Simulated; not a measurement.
# Sn5P6H3NO25: the cost of one run

Program: an electronic-structure code. Level of theory: DFT PBE+D3(BJ), scalar-relativistic, plane waves, PAW. These are calculated values, not measurements.

2 further runs of the same task are left out: 2 set aside as unsound or not needed.

**1. Starting point**

It takes space group R-3 (No. 148, trigonal). Conventional cell: a = 8.379 Å, b = 8.379 Å, c = 26.522 Å, α = 90.00°, β = 90.00°, γ = 120.00°. Sn (site symmetry 3) is surrounded by 6 O at 2.03 to 2.08 Å. Sn (site symmetry 3) has 4 O at 1.89 to 1.97 Å as nearest neighbours. Sn (site symmetry -3) is surrounded by 6 O at 2.05 Å. P (site symmetry 1) has 4 O at 1.52 to 1.59 Å as nearest neighbours. O (site symmetry 1) is surrounded by 1 P at 1.53 Å and 1 Sn at 2.05 Å. O (site symmetry 1) has 1 P at 1.55 Å and 1 Sn at 2.08 Å as nearest neighbours. O (site symmetry 1) is surrounded by 1 P at 1.59 Å and 1 Sn at 1.97 Å. Around O (site symmetry 1) lie 1 P at 1.52 Å and 1 Sn at 2.03 Å. Only part of the 9 independent sites is listed.

As a file:

```
CELL_PARAMETERS angstrom
4.18927 2.41867 8.84061
-4.18927 2.41867 8.84061
0.00000 -4.83735 8.84061
ATOMIC_POSITIONS crystal
Sn 0.82738 0.82738 0.82738
Sn 0.17262 0.17262 0.17262
Sn 0.57141 0.57141 0.57141
Sn 0.42859 0.42859 0.42859
Sn 0.00000 0.00000 0.00000
P 0.82189 0.06028 0.38592
P 0.61408 0.17811 0.93972
P 0.93972 0.61408 0.17811
P 0.06028 0.38592 0.82189
P 0.38592 0.82189 0.06028
P 0.17811 0.93972 0.61408
O 0.95302 0.27536 0.89978
O 0.89489 0.21881 0.26825
O 0.73175 0.10511 0.78119
O 0.72464 0.10022 0.04698
O 0.59677 0.16361 0.44821
O 0.90981 0.56007 0.87315
O 0.43993 0.12685 0.09019
O 0.83639 0.55179 0.40323
O 0.55179 0.40323 0.83639
O 0.10022 0.04698 0.72464
O 0.78119 0.73175 0.10511
O 0.12685 0.09019 0.43993
O 0.50000 0.50000 0.50000
O 0.87315 0.90981 0.56007
O 0.21881 0.26825 0.89489
O 0.89978 0.95302 0.27536
O 0.44821 0.59677 0.16361
O 0.16361 0.44821 0.59677
O 0.56007 0.87315 0.90981
O 0.09019 0.43993 0.12685
O 0.40323 0.83639 0.55179
O 0.27536 0.89978 0.95302
O 0.26825 0.89489 0.21881
O 0.10511 0.78119 0.73175
O 0.04698 0.72464 0.10022
```

It goes back to an entry of the Materials Project, which need not be the stable form.

This cell was relaxed beforehand with the same method: volume 14.93 Å³/atom, gap on the mesh 2.70 eV.

Its energy, with the smearing taken to zero, is -48853.0156 eV for the 36-atom cell on a 3×3×3 mesh; differences below count from it.

**2. Case: one NH3 put into a void in one host cell**

The molecule goes to a void whose centre lies 2.66 Å from the nearest atom, in the best of twelve random orientations by distance.

The cell holds 5 Sn, 6 P, 25 O, 1 N, 3 H: a = 10.078 Å, b = 10.078 Å, c = 10.078 Å, α = 49.13°, β = 49.13°, γ = 49.13°.

**3. Probe: one point at the start**

input.yaml reads:

```yaml
crystal:
  lattice:
    - [4.1892668246, 2.4186743289, 8.8406068566]
    - [-4.1892668246, 2.4186743289, 8.8406068566]
    - [0.0, -4.8373486578, 8.8406068566]
  atoms:
    - { symbol: Sn, position: [0.8273810335, 0.8273810335, 0.8273810335] }
    - { symbol: Sn, position: [0.1726189665, 0.1726189665, 0.1726189665] }
    - { symbol: Sn, position: [0.5714141026, 0.5714141026, 0.5714141026] }
    - { symbol: Sn, position: [0.4285858974, 0.4285858974, 0.4285858974] }
    - { symbol: Sn, position: [0.0, 0.0, 0.0] }
    - { symbol: P, position: [0.8218934049, 0.0602823181, 0.3859191317] }
    - { symbol: P, position: [0.6140808683, 0.1781065951, 0.9397176819] }
    - { symbol: P, position: [0.9397176819, 0.6140808683, 0.1781065951] }
    - { symbol: P, position: [0.0602823181, 0.3859191317, 0.8218934049] }
    - { symbol: P, position: [0.3859191317, 0.8218934049, 0.0602823181] }
    - { symbol: P, position: [0.1781065951, 0.9397176819, 0.6140808683] }
    - { symbol: O, position: [0.9530206248, 0.2753584857, 0.8997821813] }
    - { symbol: O, position: [0.8948917461, 0.2188094217, 0.2682492667] }
    - { symbol: O, position: [0.7317507333, 0.1051082539, 0.7811905783] }
    - { symbol: O, position: [0.7246415143, 0.1002178187, 0.0469793752] }
    - { symbol: O, position: [0.59676755, 0.163613614, 0.448212228] }
    - { symbol: O, position: [0.9098110225, 0.5600703982, 0.8731501903] }
    - { symbol: O, position: [0.4399296018, 0.1268498097, 0.0901889775] }
    - { symbol: O, position: [0.836386386, 0.551787772, 0.40323245] }
    - { symbol: O, position: [0.551787772, 0.40323245, 0.836386386] }
    - { symbol: O, position: [0.1002178187, 0.0469793752, 0.7246415143] }
    - { symbol: O, position: [0.7811905783, 0.7317507333, 0.1051082539] }
    - { symbol: O, position: [0.1268498097, 0.0901889775, 0.4399296018] }
    - { symbol: O, position: [0.5, 0.5, 0.5] }
    - { symbol: O, position: [0.8731501903, 0.9098110225, 0.5600703982] }
    - { symbol: O, position: [0.2188094217, 0.2682492667, 0.8948917461] }
    - { symbol: O, position: [0.8997821813, 0.9530206248, 0.2753584857] }
    - { symbol: O, position: [0.448212228, 0.59676755, 0.163613614] }
    - { symbol: O, position: [0.163613614, 0.448212228, 0.59676755] }
    - { symbol: O, position: [0.5600703982, 0.8731501903, 0.9098110225] }
    - { symbol: O, position: [0.0901889775, 0.4399296018, 0.1268498097] }
    - { symbol: O, position: [0.40323245, 0.836386386, 0.551787772] }
    - { symbol: O, position: [0.2753584857, 0.8997821813, 0.9530206248] }
    - { symbol: O, position: [0.2682492667, 0.8948917461, 0.2188094217] }
    - { symbol: O, position: [0.1051082539, 0.7811905783, 0.7317507333] }
    - { symbol: O, position: [0.0469793752, 0.7246415143, 0.1002178187] }
    - { symbol: "N", position: [0.3459876714, 0.3496801929, 0.2270478029] }
    - { symbol: H, position: [0.2357140726, 0.4240358131, 0.3118890427] }
    - { symbol: H, position: [0.3844099719, 0.4476840832, 0.0916492647] }
    - { symbol: H, position: [0.2915137676, 0.2914327794, 0.2294324943] }
basis:
  ecutwfc: 420
kpoints:
  mp_grid: { grid: [3, 3, 3] }
hamiltonian:
  xc: pbe
  dispersion: d3bj
scf:
  occupations: { method: gaussian, width: 0.1 }
output:
  forces: true
  stress: true
  eigenvalues: true
```

Command:

```sh
> dft run input.yaml --threads 8 --pin off --max-ram 16384MiB --backend cpu --events-out ev --progress --plain --runs-dir out
```

What time and memory should one allow on 8 threads of Arm Neoverse V2, shared host?

About 22 s, with a peak of 3.7 GiB.
